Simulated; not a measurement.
# Te3W2S: one candidate of a structure search

Where does this trial cell of Te3W2S go when cell and atoms are let free?

Computed with an electronic-structure code (DFT PBE, scalar-relativistic, plane waves, PAW, unless a step's input says otherwise).

1 further run of the same task is left out (set aside as unsound or not needed).

### Step 1. The system as given

It takes space group P6/mmm (No. 191, hexagonal). Conventional cell: a = 5.232 Å, b = 5.232 Å, c = 7.513 Å, α = 90.00°, β = 90.00°, γ = 120.00°. Te (site symmetry -6m2) has 3 S at 3.02 Å and 3 Te at 3.02 Å as nearest neighbours. Te (site symmetry 6/mmm) has 6 W at 3.02 Å as nearest neighbours. W (site symmetry -6m2) has 3 Te at 3.02 Å and 3 W at 3.02 Å as nearest neighbours. Around S (site symmetry 6/mmm) lie 6 Te at 3.02 Å.

Structure file:

```cif
data_structure
_symmetry_space_group_name_H-M 'P6/mmm'
_symmetry_Int_Tables_number 191
_cell_length_a 5.2316
_cell_length_b 5.2316
_cell_length_c 7.5133
_cell_angle_alpha 90.000
_cell_angle_beta 90.000
_cell_angle_gamma 120.000
_cell_volume 178.09
loop_
_atom_site_label
_atom_site_type_symbol
_atom_site_symmetry_multiplicity
_atom_site_Wyckoff_symbol
_atom_site_fract_x
_atom_site_fract_y
_atom_site_fract_z
_atom_site_occupancy
Te1 Te 2 c 0.33333 0.66667 0.00000 1
Te2 Te 1 b 0.00000 0.00000 0.50000 1
W1 W 2 d 0.33333 0.66667 0.50000 1
S1 S 1 a 0.00000 0.00000 0.00000 1
```

A structure generator made this guess: random cell by space group and Wyckoff sites (P6/mmm, No. 191). The dimensions are guesses.

### Step 2. The guess as it stands, on a coarse mesh

File input.yaml:

```yaml
crystal:
  lattice:
    - [5.23164755, 0.0, 0.0]
    - [-2.61582377, 4.53073968, 0.0]
    - [0.0, 0.0, 7.51326446]
  atoms:
    - { symbol: Te, position: [0.33333333, 0.66666667, 0.0] }
    - { symbol: Te, position: [0.66666667, 0.33333333, 0.0] }
    - { symbol: Te, position: [0.0, 0.0, 0.5] }
    - { symbol: W, position: [0.33333333, 0.66666667, 0.5] }
    - { symbol: W, position: [0.66666667, 0.33333333, 0.5] }
    - { symbol: S, position: [0.0, 0.0, 0.0] }
basis:
  ecutwfc: 420
kpoints:
  mp_grid: { grid: [6, 6, 2] }
hamiltonian:
  xc: pbe
scf:
  occupations: { method: gaussian, width: 0.1 }
  lower_state_search: "off"
output:
  forces: true
  stress: true
  eigenvalues: true
```

Command:

```console
> dft run input.yaml --threads 1 --pin off --max-ram 2560MiB --backend cpu --events-out ev --progress --plain --runs-dir out
```

The program printed, cut to the lines that bear on the results:

```text
[...]
SCF converged after 8 iterations
Free energy (F): -42603.654863 eV
[...]
E sigma→0 (E₀):  -42603.637390 eV
Entropy (-TS):   -0.034945 eV (-5.824 meV/atom)
Fermi energy:    8.912205 eV
[...]
--- Forces (eV/Å), atoms counted from 1 ---
  atom   1  Te     0.00000000     0.00000000    -0.00000000
  atom   2  Te     0.00000000    -0.00000000     0.00000000
  atom   3  Te    -0.00000000     0.00000000    -0.00000000
  atom   4  W      0.00000000     0.00000000    -0.00000000
  atom   5  W     -0.00000000    -0.00000000     0.00000000
  atom   6  S      0.00000000     0.00000000     0.00000000
[...]
--- Stress (GPa, compression-positive) ---
      -13.912510      -0.000000       0.000000
       -0.000000     -13.912510       0.000000
        0.000000       0.000000      -9.476335
  P = ⅓ Tr σ = -12.4338 GPa (-124.338 kbar)
--- Band table (eV; the first three rows and the last of 14) ---
[...]
```

It took 6.9 s on 1 thread of Arm Neoverse V2, shared host; peak memory 0.45 GiB.

From the probe: pressure -12.4 GPa, largest force 0.00 eV/Å, gap on this mesh none (metal). A cheap, loose relaxation comes first.

[end of part 1 of 3]
